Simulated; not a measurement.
# LiS2: from a guess to a relaxed structure, part 3 of 4

Aim: relax a trial structure of LiS2 and see where it ends.

DFT PBE, scalar-relativistic, plane waves, PAW. Earlier steps stand in the parts before.

## 5. Coarse relaxation, continued

The last step of the unfinished run is taken as the new start.

input.yaml

```yaml
crystal:
  lattice:
    - [5.0038703437, 0.0, 0.0]
    - [0.0, 5.0038703437, 0.0]
    - [0.0, 0.0, 29.2449031612]
  atoms:
    - { symbol: Li, position: [1.0, 0.0, 0.3374044827] }
    - { symbol: Li, position: [1.0, 0.0, 0.2096993976] }
    - { symbol: S, position: [0.0, 0.5, 0.2735519402] }
    - { symbol: S, position: [0.5, 1.0, 0.2735519402] }
    - { symbol: S, position: [0.5, 0.5, 0.2735519402] }
    - { symbol: S, position: [1.0, 1.0, 0.2735519402] }
  periodic: [true, true, false]
basis:
  ecutwfc: 420
kpoints:
  mp_grid: { grid: [4, 4, 1] }
hamiltonian:
  xc: pbe
scf:
  occupations: { method: gaussian, width: 0.1 }
  lower_state_search: "off"
output:
  forces: true
  stress: true
  eigenvalues: true
relax:
  adjacent_minimum: "off"
  f_tol: 0.04
  max_steps: 70
  cell: { stress_2d_tol: 0.16 }
```

Started as:

```sh
$ dft run input.yaml --threads 1 --pin off --max-ram 2048MiB --backend cpu --events-out ev --progress --plain --runs-dir out
```

Output:

```text
Warning: crystal.periodic: the lattice vector that does not repeat stood 0.000° off the slab's normal, 29.245 Å along it as the deck builds it. The run solves the slab on a vector along the normal, 31.269 Å long, with every atom where it was (on the deck's vector they left 25.51 Å outside them, and the widest stretch free of ions among them is 1.87 Å). A fractional position that the run reports is one of the run's cell, which starts as this one, and not of the deck's: it goes into a deck with that cell's vectors. The slab on that cell runs as it stands in a deck that lists each atom with its symbol and moment, types crystal.periodic and leaves out crystal.checkpoint, crystal.saddle_side, crystal.structure_sha256, crystal.space_group, crystal.setting, crystal.reduce_to_primitive, crystal.supercell, crystal.defects and each atom's wyckoff. Where those keys changed the vectors of the plane, lay the indices of each lattice_plane and lattice_line anew on these rows. Along the normal they count this vector already. An outside_sphere can name other atoms there (type this run's as sites). In the order of the run's atom list the slab is: crystal.lattice: [[5.0038703437, 0.0, 0.0], [0.0, 5.0038703437, 0.0], [0.0, 0.0, 31.269445693884613]]; position: [1.0, 0.0, 0.31555920496045275]; position: [1.0, 0.0, 0.19612239487102073]; position: [0.0, 0.5, 0.25584079996249953]; position: [0.5, 1.0, 0.25584079996249953]; position: [0.5, 0.5, 0.25584079996249953]; position: [1.0, 1.0, 0.25584079996249953];
Warning: RAYON_NUM_THREADS=1 ignored (pool sized by the plan → 1); use --threads N
crystal.periodic: the lattice vector that does not repeat stood 0.000° off the slab's normal, 29.245 Å along it as the deck builds it. The run solves the slab on a vector along the normal, 31.269 Å long, with every atom where it was (on the deck's vector they left 25.51 Å outside them, and the widest stretch free of ions among them is 1.87 Å). A fractional position that the run reports is one of the run's cell, which starts as this one, and not of the deck's: it goes into a deck with that cell's vectors. The slab on that cell runs as it stands in a deck that lists each atom with its symbol and moment, types crystal.periodic and leaves out crystal.checkpoint, crystal.saddle_side, crystal.structure_sha256, crystal.space_group, crystal.setting, crystal.reduce_to_primitive, crystal.supercell, crystal.defects and each atom's wyckoff. Where those keys changed the vectors of the plane, lay the indices of each lattice_plane and lattice_line anew on these rows. Along the normal they count this vector already. An outside_sphere can name other atoms there (type this run's as sites). In the order of the run's atom list the slab is: crystal.lattice: [[5.0038703437, 0.0, 0.0], [0.0, 5.0038703437, 0.0], [0.0, 0.0, 31.269445693884613]]; position: [1.0, 0.0, 0.31555920496045275]; position: [1.0, 0.0, 0.19612239487102073]; position: [0.0, 0.5, 0.25584079996249953]; position: [0.5, 1.0, 0.25584079996249953]; position: [0.5, 0.5, 0.25584079996249953]; position: [1.0, 1.0, 0.25584079996249953];
Engine: dft, aarch64-unknown-linux-gnu
Pseudopotentials: kind: paw
Pseudopotential: Li, paw, valence charge 3, recommended cutoff 420 eV (normal), Li.paw
Pseudopotential: S, paw, valence charge 6, recommended cutoff 420 eV (normal), S.paw
Functional definition: PBE
  parameter kappa = 0.804
  parameter beta = 0.06672455060314922
  exchange = pbe_x(kappa = kappa, mu = beta*pi^2/3)
  correlation = pbe_c(beta = beta)
Crystal: 6 atoms, lattice volume = 782.947 Å³
Basis set: ecut = 420 eV, 15333 PW (Γ), exchange–correlation on 72×72×432 points (8 copies of the dense FFT grid, shifted against one another)
Bands: 21, of which v1, the nominal top of the filled ones, is band 15 counted from 1 (14 counted from 0)
Symmetry: 16 space group operations
Space group: P4/mmm (ITA 123), of the structure as read, at distance tolerance 9.2e-5 Å
k-points: 6 of 16
Non-local potential: Li, projectors of the file, l = 0: 3, l = 1: 2, l = 2: 1
Non-local potential: S, projectors of the file, l = 0: 2, l = 1: 2, l = 2: 2
PAW form: soft (Blöchl's): semilocal exchange-correlation on the pseudo side does not see the compensation charge
PAW one-centre angular grid: Li, 110 points (default); XC on 64 Gauss nodes
PAW one-centre angular grid: S, 110 points (default); XC on 64 Gauss nodes
Initial density: superposition of atomic densities (neutral atoms: chi_scale 0, normalization atom), corrected by the library's trained network
Initial wavefunctions: pseudopotential atomic-orbital guess
Functional: x = pbe(κ = 0.804, μ = 0.2195149727645171), c = pbe(β = 0.06672455060314922)
SCF iter   1: F=—  HF=-4015.927891 eV  |F-HF|=—  |Δ(HF+E_count)|=         —  Δρ=2.52e-3  dr2=1.32e-1  ethr=1.77e-3  ⟨swp⟩=9.8  Hψ=827  notcnv=0
preconditioner: auto → LDOS  [insulator: Δε(μ)=0.101 eV  Ē_g=7.452 eV  σ=0.100 eV  W_gap=0.53  n_scr=50 (ndim 8)  ℏωp=6.6 eV  f_vac=0.801  D(μ)=1.10/eV (n_scr^D=4)  ε∞_Penn≈1.8  β→1.0]
SCF iter   2: F=—  HF=-4015.907835 eV  |F-HF|=—  |Δ(HF+E_count)|=   2.01e-2  Δρ=8.43e-4  dr2=5.84e-3  ethr=4.39e-4  ⟨swp⟩=2.7  Hψ=277  notcnv=0  defer=8
SCF iter   3: F=—  HF=-4015.907362 eV  |F-HF|=—  |Δ(HF+E_count)|=   4.73e-4  Δρ=2.68e-4  dr2=1.03e-3  ethr=1.95e-5  ⟨swp⟩=3.0  Hψ=272  notcnv=0  defer=8
SCF iter   4: F=—  HF=-4015.907349 eV  |F-HF|=—  |Δ(HF+E_count)|=   1.35e-5  Δρ=7.79e-5  dr2=1.36e-4  ethr=3.42e-6  ⟨swp⟩=2.3  Hψ=202  notcnv=0  defer=8
SCF iter   5: F=—  HF=-4015.907333 eV  |F-HF|=—  |Δ(HF+E_count)|=   1.54e-5  Δρ=2.77e-5  dr2=2.29e-5  ethr=4.52e-7  ⟨swp⟩=2.7  Hψ=239  notcnv=0  defer=8
SCF iter   6: F=—  HF=-4015.907785 eV  |F-HF|=—  |Δ(HF+E_count)|=   4.52e-4  Δρ=8.43e-6  dr2=3.92e-6  ethr=7.64e-8  ⟨swp⟩=2.3  Hψ=194  notcnv=0  defer=8
SCF iter   7: F=—  HF=-4015.907786 eV  |F-HF|=—  |Δ(HF+E_count)|=   4.72e-8  Δρ=3.24e-6  dr2=3.83e-7  ethr=1.31e-8  ⟨swp⟩=2.3  Hψ=182  notcnv=0  defer=8
SCF iter   8: F=-4015.907786 eV  HF=-4015.907786 eV  |F-HF|=2.30e-8  |Δ(HF+E_count)|=   2.73e-7  Δρ=5.73e-7  dr2=7.98e-9  ethr=3.33e-10  ⟨swp⟩=18.5  Hψ=857  notcnv=0
SCF 1 converged in 8 iterations: F = -4015.907786 eV  dr2 = 7.98e-9
relax step   1: F+E_penalty+E_count = -4015.90778580 eV  Δ(F+E_penalty+E_count) = +0.000e0 eV  max|allowed force component| = 3.143e0 eV/Å  Δτ_max = 0.0000 Å  P = +1.452 N/m  Ω = 782.947 Å³  fix = [c, alpha, beta]  reactions: c +0.000 N/m  (8 SCF iters, dr2 threshold 1.00e-7 eV, accepted)
Crystal: 6 atoms, lattice volume = 798.166 Å³
Basis set: ecut = 420 eV, 15629 PW (Γ), exchange–correlation on 72×72×432 points (8 copies of the dense FFT grid, shifted against one another)
Initial density: handed on by an earlier stage of this run
Initial wavefunctions: those handed on with the density
iter 1 solved again at ethr=1.47e-4 eV; its pass at ethr=3.10e-3 eV (dr2=4.42e-2 eV) is discarded
SCF iter   1: F=—  HF=-4016.378013 eV  |F-HF|=—  |Δ(HF+E_count)|=         —  Δρ=2.11e-3  dr2=4.46e-2  ethr=1.47e-4  ⟨swp⟩=1.8  Hψ=748  notcnv=0
preconditioner: auto → LDOS  [insulator: Δε(μ)=0.232 eV  Ē_g=6.983 eV  σ=0.100 eV  W_gap=0.88  n_scr=50 (ndim 8)  ℏωp=6.4 eV  f_vac=0.784  D(μ)=1.11/eV (n_scr^D=4)  ε∞_Penn≈1.8  β→1.0]
SCF iter   2: F=—  HF=-4016.374100 eV  |F-HF|=—  |Δ(HF+E_count)|=   3.91e-3  Δρ=1.14e-3  dr2=1.82e-2  ethr=1.47e-4  ⟨swp⟩=2.8  Hψ=272  notcnv=0
SCF iter   3: F=—  HF=-4016.369516 eV  |F-HF|=—  |Δ(HF+E_count)|=   4.58e-3  Δρ=1.72e-4  dr2=5.33e-4  ethr=6.05e-5  ⟨swp⟩=2.3  Hψ=269  notcnv=0  defer=2
SCF iter   4: F=—  HF=-4016.369990 eV  |F-HF|=—  |Δ(HF+E_count)|=   4.73e-4  Δρ=4.11e-5  dr2=1.10e-4  ethr=1.78e-6  ⟨swp⟩=2.8  Hψ=247  notcnv=0  defer=2
SCF iter   5: F=—  HF=-4016.370016 eV  |F-HF|=—  |Δ(HF+E_count)|=   2.61e-5  Δρ=2.44e-5  dr2=2.83e-5  ethr=3.66e-7  ⟨swp⟩=2.5  Hψ=177  notcnv=0  defer=2
iter 6 did not close the SCF: its close was put off until two iterations running show no level that it waits for move by more than its bar (scf_convergence_deferred on its scf_iter line)
SCF iter   6: F=-4016.370015 eV  HF=-4016.370015 eV  |F-HF|=6.10e-7  |Δ(HF+E_count)|=   1.08e-6  Δρ=5.49e-6  dr2=5.75e-7  ethr=2.00e-9  ⟨swp⟩=11.2  Hψ=876  notcnv=0
SCF iter   7: F=-4016.370015 eV  HF=-4016.370015 eV  |F-HF|=3.04e-7  |Δ(HF+E_count)|=   5.49e-7  Δρ=1.56e-6  dr2=1.23e-7  ethr=1.92e-9  ⟨swp⟩=4.2  Hψ=513  notcnv=0
SCF 2 converged in 7 iterations: F = -4016.370015 eV  dr2 = 1.23e-7
relax step   2: F+E_penalty+E_count = -4016.37001549 eV  Δ(F+E_penalty+E_count) = -4.622e-1 eV  max|allowed force component| = 1.639e0 eV/Å  Δτ_max = 0.0917 Å  P = +0.653 N/m  Ω = 798.166 Å³  energy of the carried Pulay correction = -4.953e-5 eV  fix = [c, alpha, beta]  reactions: c +0.000 N/m  (7 SCF iters, dr2 threshold 6.00e-7 eV, accepted)
Crystal: 6 atoms, lattice volume = 811.786 Å³
Basis set: ecut = 420 eV, 15857 PW (Γ), exchange–correlation on 72×72×432 points (8 copies of the dense FFT grid, shifted against one another)
iter 1 solved again at ethr=1.63e-4 eV; its pass at ethr=3.10e-3 eV (dr2=4.88e-2 eV) is discarded
SCF iter   1: F=—  HF=-4016.593171 eV  |F-HF|=—  |Δ(HF+E_count)|=         —  Δρ=2.04e-3  dr2=5.11e-2  ethr=1.63e-4  ⟨swp⟩=1.8  Hψ=767  notcnv=0
preconditioner: auto → LDOS  [insulator: Δε(μ)=0.108 eV  Ē_g=6.551 eV  σ=0.100 eV  W_gap=0.55  n_scr=50 (ndim 8)  ℏωp=6.3 eV  f_vac=0.777  D(μ)=4.10/eV (n_scr^D=8)  ε∞_Penn≈1.9  β→1.0]
SCF iter   2: F=—  HF=-4016.585858 eV  |F-HF|=—  |Δ(HF+E_count)|=   7.31e-3  Δρ=8.49e-4  dr2=6.56e-3  ethr=1.63e-4  ⟨swp⟩=2.8  Hψ=249  notcnv=0
SCF iter   3: F=—  HF=-4016.584839 eV  |F-HF|=—  |Δ(HF+E_count)|=   1.02e-3  Δρ=2.83e-4  dr2=1.16e-3  ethr=2.19e-5  ⟨swp⟩=2.7  Hψ=256  notcnv=0
SCF iter   4: F=—  HF=-4016.584625 eV  |F-HF|=—  |Δ(HF+E_count)|=   2.13e-4  Δρ=5.73e-5  dr2=4.71e-5  ethr=3.87e-6  ⟨swp⟩=2.2  Hψ=213  notcnv=0
SCF iter   5: F=—  HF=-4016.585094 eV  |F-HF|=—  |Δ(HF+E_count)|=   4.69e-4  Δρ=1.77e-5  dr2=7.51e-6  ethr=1.57e-7  ⟨swp⟩=2.2  Hψ=202  notcnv=0
SCF iter   6: F=—  HF=-4016.585104 eV  |F-HF|=—  |Δ(HF+E_count)|=   1.01e-5  Δρ=6.40e-6  dr2=1.24e-6  ethr=2.50e-8  ⟨swp⟩=3.2  Hψ=237  notcnv=0
SCF iter   7: F=-4016.585105 eV  HF=-4016.585105 eV  |F-HF|=2.37e-8  |Δ(HF+E_count)|=   9.79e-7  Δρ=3.02e-6  dr2=2.08e-7  ethr=2.00e-9  ⟨swp⟩=12.0  Hψ=718  notcnv=0
SCF 3 converged in 7 iterations: F = -4016.585105 eV  dr2 = 2.08e-7
relax step   3: F+E_penalty+E_count = -4016.58510549 eV  Δ(F+E_penalty+E_count) = -2.151e-1 eV  max|allowed force component| = 5.186e-1 eV/Å  Δτ_max = 0.0995 Å  P = -0.057 N/m  Ω = 811.786 Å³  energy of the carried Pulay correction = -9.305e-5 eV  fix = [c, alpha, beta]  reactions: c -0.000 N/m  (7 SCF iters, dr2 threshold 6.00e-7 eV, accepted)
Crystal: 6 atoms, lattice volume = 810.305 Å³
Basis set: ecut = 420 eV, 15833 PW (Γ), exchange–correlation on 72×72×432 points (8 copies of the dense FFT grid, shifted against one another)
iter 1 solved again at ethr=3.22e-4 eV; its pass at ethr=3.10e-3 eV (dr2=9.65e-2 eV) is discarded
SCF iter   1: F=—  HF=-4016.626333 eV  |F-HF|=—  |Δ(HF+E_count)|=         —  Δρ=1.71e-3  dr2=9.98e-2  ethr=3.22e-4  ⟨swp⟩=1.3  Hψ=638  notcnv=0
preconditioner: auto → LDOS  [metal: Δε(μ)=0.045 eV  Ē_g=6.496 eV  σ=0.100 eV  W_gap=0.25  n_scr=50 (ndim 8)  ℏωp=6.3 eV  f_vac=0.768  D(μ)=6.77/eV (n_scr^D=12)  β→1.0]
SCF iter   2: F=—  HF=-4016.618298 eV  |F-HF|=—  |Δ(HF+E_count)|=   8.03e-3  Δρ=4.84e-4  dr2=8.89e-3  ethr=3.22e-4  ⟨swp⟩=2.0  Hψ=166  notcnv=0
SCF iter   3: F=—  HF=-4016.618119 eV  |F-HF|=—  |Δ(HF+E_count)|=   1.79e-4  Δρ=2.91e-4  dr2=1.64e-3  ethr=2.96e-5  ⟨swp⟩=2.0  Hψ=195  notcnv=0
SCF iter   4: F=—  HF=-4016.617954 eV  |F-HF|=—  |Δ(HF+E_count)|=   1.65e-4  Δρ=1.01e-4  dr2=4.66e-4  ethr=5.48e-6  ⟨swp⟩=2.3  Hψ=180  notcnv=0
SCF iter   5: F=—  HF=-4016.618389 eV  |F-HF|=—  |Δ(HF+E_count)|=   4.35e-4  Δρ=3.85e-5  dr2=3.76e-5  ethr=1.55e-6  ⟨swp⟩=1.7  Hψ=148  notcnv=0
SCF iter   6: F=—  HF=-4016.618394 eV  |F-HF|=—  |Δ(HF+E_count)|=   5.12e-6  Δρ=1.47e-5  dr2=1.21e-5  ethr=1.25e-7  ⟨swp⟩=2.5  Hψ=204  notcnv=0
SCF iter   7: F=—  HF=-4016.618395 eV  |F-HF|=—  |Δ(HF+E_count)|=   9.10e-7  Δρ=8.04e-6  dr2=3.03e-6  ethr=4.05e-8  ⟨swp⟩=1.3  Hψ=134  notcnv=0
SCF iter   8: F=-4016.618396 eV  HF=-4016.618396 eV  |F-HF|=5.45e-8  |Δ(HF+E_count)|=   1.02e-6  Δρ=3.80e-6  dr2=4.83e-7  ethr=2.00e-9  ⟨swp⟩=8.5  Hψ=774  notcnv=0
SCF 4 converged in 8 iterations: F = -4016.618396 eV  dr2 = 4.83e-7
relax step   4: F+E_penalty+E_count = -4016.61839610 eV  Δ(F+E_penalty+E_count) = -3.329e-2 eV  max|allowed force component| = 3.887e-2 eV/Å  Δτ_max = 0.0736 Å  P = -0.110 N/m  Ω = 810.305 Å³  energy of the carried Pulay correction = -8.836e-5 eV  fix = [c, alpha, beta]  reactions: c -0.000 N/m  (8 SCF iters, dr2 threshold 6.00e-7 eV, accepted)
Initial wavefunctions: pseudopotential atomic-orbital guess (no wavefunctions were taken with the density)
iter 1 solved again at ethr=1.42e-6 eV; its pass at ethr=3.10e-3 eV (dr2=4.26e-4 eV) is discarded
SCF iter   1: F=—  HF=-4016.615758 eV  |F-HF|=—  |Δ(HF+E_count)|=         —  Δρ=5.04e-5  dr2=1.27e-4  ethr=1.42e-6  ⟨swp⟩=4.3  Hψ=1197  notcnv=0
preconditioner: auto → LDOS  [metal: Δε(μ)=0.096 eV  Ē_g=6.581 eV  σ=0.100 eV  W_gap=0.49  n_scr=50 (ndim 8)  ℏωp=6.3 eV  f_vac=0.767  D(μ)=4.19/eV (n_scr^D=8)  β→1.0]
SCF iter   2: F=—  HF=-4016.618034 eV  |F-HF|=—  |Δ(HF+E_count)|=   2.28e-3  Δρ=2.23e-5  dr2=2.71e-5  ethr=4.23e-7  ⟨swp⟩=2.5  Hψ=154  notcnv=0
SCF iter   3: F=—  HF=-4016.618415 eV  |F-HF|=—  |Δ(HF+E_count)|=   3.80e-4  Δρ=1.29e-5  dr2=9.68e-6  ethr=9.03e-8  ⟨swp⟩=1.5  Hψ=133  notcnv=0
SCF iter   4: F=—  HF=-4016.618427 eV  |F-HF|=—  |Δ(HF+E_count)|=   1.21e-5  Δρ=6.08e-6  dr2=2.44e-6  ethr=3.23e-8  ⟨swp⟩=1.5  Hψ=136  notcnv=0
SCF iter   5: F=—  HF=-4016.618485 eV  |F-HF|=—  |Δ(HF+E_count)|=   5.82e-5  Δρ=4.26e-6  dr2=1.24e-6  ethr=8.15e-9  ⟨swp⟩=1.8  Hψ=149  notcnv=0
SCF iter   6: F=—  HF=-4016.618485 eV  |F-HF|=—  |Δ(HF+E_count)|=   1.93e-7  Δρ=3.60e-6  dr2=7.95e-7  ethr=4.14e-9  ⟨swp⟩=1.5  Hψ=138  notcnv=0
SCF iter   7: F=—  HF=-4016.618485 eV  |F-HF|=—  |Δ(HF+E_count)|=   1.73e-8  Δρ=2.52e-6  dr2=3.95e-7  ethr=2.65e-9  ⟨swp⟩=1.2  Hψ=128  notcnv=0
SCF iter   8: F=—  HF=-4016.618485 eV  |F-HF|=—  |Δ(HF+E_count)|=   8.43e-9  Δρ=5.64e-7  dr2=1.98e-8  ethr=1.32e-9  ⟨swp⟩=1.7  Hψ=140  notcnv=0
SCF iter   9: F=—  HF=-4016.618485 eV  |F-HF|=—  |Δ(HF+E_count)|=   1.44e-8  Δρ=1.26e-7  dr2=4.24e-10  ethr=6.59e-11  ⟨swp⟩=2.7  Hψ=191  notcnv=0
SCF iter  10: F=-4016.618485 eV  HF=-4016.618485 eV  |F-HF|=3.23e-11  |Δ(HF+E_count)|=  1.82e-12  Δρ=2.24e-8  dr2=1.87e-11  ethr=1.09e-12  ⟨swp⟩=13.2  Hψ=690  notcnv=0
SCF 5 converged in 10 iterations: F = -4016.618485 eV  dr2 = 1.87e-11
relax step   5: F+E_penalty+E_count = -4016.61848521 eV  Δ(F+E_penalty+E_count) = -8.910e-5 eV  max|allowed force component| = 3.860e-2 eV/Å  Δτ_max = 0.0000 Å  P = -0.110 N/m  Ω = 810.305 Å³  fix = [c, alpha, beta]  reactions: c -0.000 N/m  stress off target by 1.10e-1 N/m on what of the cell is left free  SCF on the basis re-selected at this cell (its energy is not comparable with the rows above)  (10 SCF iters)
basis re-selected at this cell: Δ(F+E_penalty+E_count) = -8.910e-5 eV, ΔP = +0.000 N/m vs the last step (what re-selecting the basis moved, of the pressure what is left beyond the Pulay correction that the steps carried, after the strain that the cell walked since its last selection, with what the two solves' SCF thresholds leave and, on support functions, any second-order correction that the steps lacked; it is no measure of the basis error at this ecutwfc). This SCF's stress stands 1.10e-1 N/m from its target on what of the cell is left free (relax.cell.stress_2d_tol is 1.60e-1 N/m) and its largest allowed force component is 3.86e-2 eV/Å (relax.f_tol is 4.00e-2 eV/Å): within both
SCF converged after 10 iterations
Free energy (F): -4016.618485 eV
Harris-Foulkes:  -4016.618485 eV  (|F-HF|=3.23e-11)
Internal energy: -4016.596757 eV  (E = F + TS)
E sigma→0 (E₀):  -4016.607621 eV
Entropy (-TS):   -0.021728 eV (-3.621 meV/atom)
Fermi energy:    -1.795565 eV
--- Per-component energies (eV) ---
  E_band       = -404.593492
  E_kinetic    = 461.249021
  E_local      = -21647.310955  (includes V_loc(G=0)·N_el)
  E_nonlocal   = 50.517709
  E_hartree    = 10574.008092
  E_xc         = -405.819944
  E_vxc        = -371.979007  (∫ρ·V_xc dr)
  E_paw        = -2442.648045  (= ΣΔE_a)
  E_vpaw       = -45.087083  (= ΣTr[D̂ρ^β])
  E_aug_tail   = 0.000033  (compensation charges beyond the density's cutoff)
  E_ewald      = 9393.407333
  E_smearing   = -0.021728  (= −TS)
  E_closure    = -0.000000  (closes the sum)
  Σ components = -4016.618485   (vs F -4016.618485, Δ=0.00e0)
--- Forces (eV/Å), atoms counted from 1 ---
  atom   1  Li     0.00000000     0.00000000    -0.03859696
  atom   2  Li    -0.00000000     0.00000000     0.03859696
  atom   3  S      0.00000000     0.00000000     0.00000000
  atom   4  S      0.00000000     0.00000000     0.00000000
  atom   5  S      0.00000000     0.00000000     0.00000000
  atom   6  S     -0.00000000     0.00000000     0.00000000
  max |Σ_I F_I| component: 5.92e-30 eV/Å
--- 2D stress c σ (N/m, compression-positive) ---
       -0.110376       0.000000      -0.000000
        0.000000      -0.110376       0.000000
       -0.000000       0.000000      -0.000000
  P = ½ c Tr σ = -0.1104 N/m
--- Band table (eV; the first three rows and the last of 6) ---
  k-point 0: bands = ["-50.3732", "-50.3730", "-17.1626", "-14.1378", "-13.9616", "-10.8548", "-8.5886", "-8.5886", "-6.9078", "-6.1487", "-6.1487", "-4.1128", "-3.6046", "-2.0215", "-1.7686", "-1.3251 (-1.3252°)", "-0.2376 (-0.2874°)", "-0.0879 (-0.1772°)", "0.7251", "0.9444", "1.2171"]
  k-point 1: bands = ["-50.3732", "-50.3730", "-16.8893", "-14.7745", "-13.7649", "-11.6358", "-8.3574", "-7.2732", "-6.6861", "-6.6091", "-4.8162", "-4.5040", "-3.5995", "-1.8611", "-1.7126", "-1.3607 (-1.3609°)", "-0.9698 (-0.9698°)", "0.1145 (0.0668°)", "0.2435 (0.1644°)", "1.0416", "1.0861"]
  k-point 2: bands = ["-50.3732", "-50.3730", "-16.3357", "-15.6714", "-13.1781", "-12.6017", "-7.9322", "-7.2385", "-6.3341", "-5.1197", "-4.5577", "-4.2299", "-3.3020", "-2.3658", "-2.1659", "-1.9043", "-1.0012", "-0.7891", "-0.2573 (-0.2574°)", "0.1236", "1.1428"]
  k-point 5: bands = ["-50.3732", "-50.3730", "-15.5519", "-14.7710", "-14.7710", "-14.2964", "-5.8506", "-4.3990", "-4.3990", "-4.0744", "-4.0744", "-3.8985", "-3.6558", "-3.5625", "-3.2234", "-2.8169", "-2.8169", "-2.8010", "-0.0400", "-0.0382", "0.6545"]
  ° read free of the cell's end (the report's vacuum.weakly_bound_levels)
--- Relaxed structure (4 steps of the walk, 4 accepted, 1 SCFs on fresh bases) ---
  F+E_penalty+E_count = -4016.61848521 eV   max|allowed force component| = 3.860e-2 eV/Å   (the final SCF, on the basis selected at the relaxed cell)
  cell:  # Å, volume = 810.3053 Å³
    - [5.090544575270735, 1.241660100509112e-33, -8.423813935135044e-117]
    - [1.241660100509112e-33, 5.090544575270735, 3.584528136429371e-116]
    - [-5.264085083893731e-116, 2.239990251573944e-115, 31.269445693884613]
  atoms:
    - { symbol: Li, position: [0.9999999999999999, 5.0616789017337246e-36, 0.3240248119610685] }
    - { symbol: Li, position: [0.9999999999999999, -4.259828778686888e-36, 0.18765678793275536] }
    - { symbol: S, position: [1.1374014464259317e-32, 0.49999999999999994, 0.255840799946912] }
    - { symbol: S, position: [0.49999999999999994, 0.9999999999999999, 0.255840799946912] }
    - { symbol: S, position: [0.49999999999999994, 0.49999999999999994, 0.255840799946912] }
    - { symbol: S, position: [0.9999999999999999, 0.9999999999999999, 0.255840799946912] }
```

Run time: 43 s. Hardware: 1 thread of Arm Neoverse V2, shared host; peak memory 0.72 GiB.

Step by step:

```csv
step,energy from step 1 (eV/cell),largest force component (eV/Å),area (Å²)
1,0.0000,3.1425,25.039
2,-0.4622,1.6386,25.525
3,-0.6773,0.5186,25.961
4,-0.7106,0.0389,25.914
5,-0.7107,0.0386,25.914
```

Step 1 is the start. The plane-wave basis is chosen anew at step 5, where the geometry repeats and the energy can jump. The program itself set the box along c to 31.3 Å, to cut off the images.

```csv
,before,after
a (Å),5.004,5.091
b (Å),5.004,5.091
γ (°),90.0,90.0
area (Å²/atom),4.17,4.32
thickness between outermost nuclei (Å),3.73,4.26
shortest distance (Å),1.867,2.132
layer group,p4/mmm (No. 61),p4/mmm (No. 61)
```

[end of part 3 of 4]
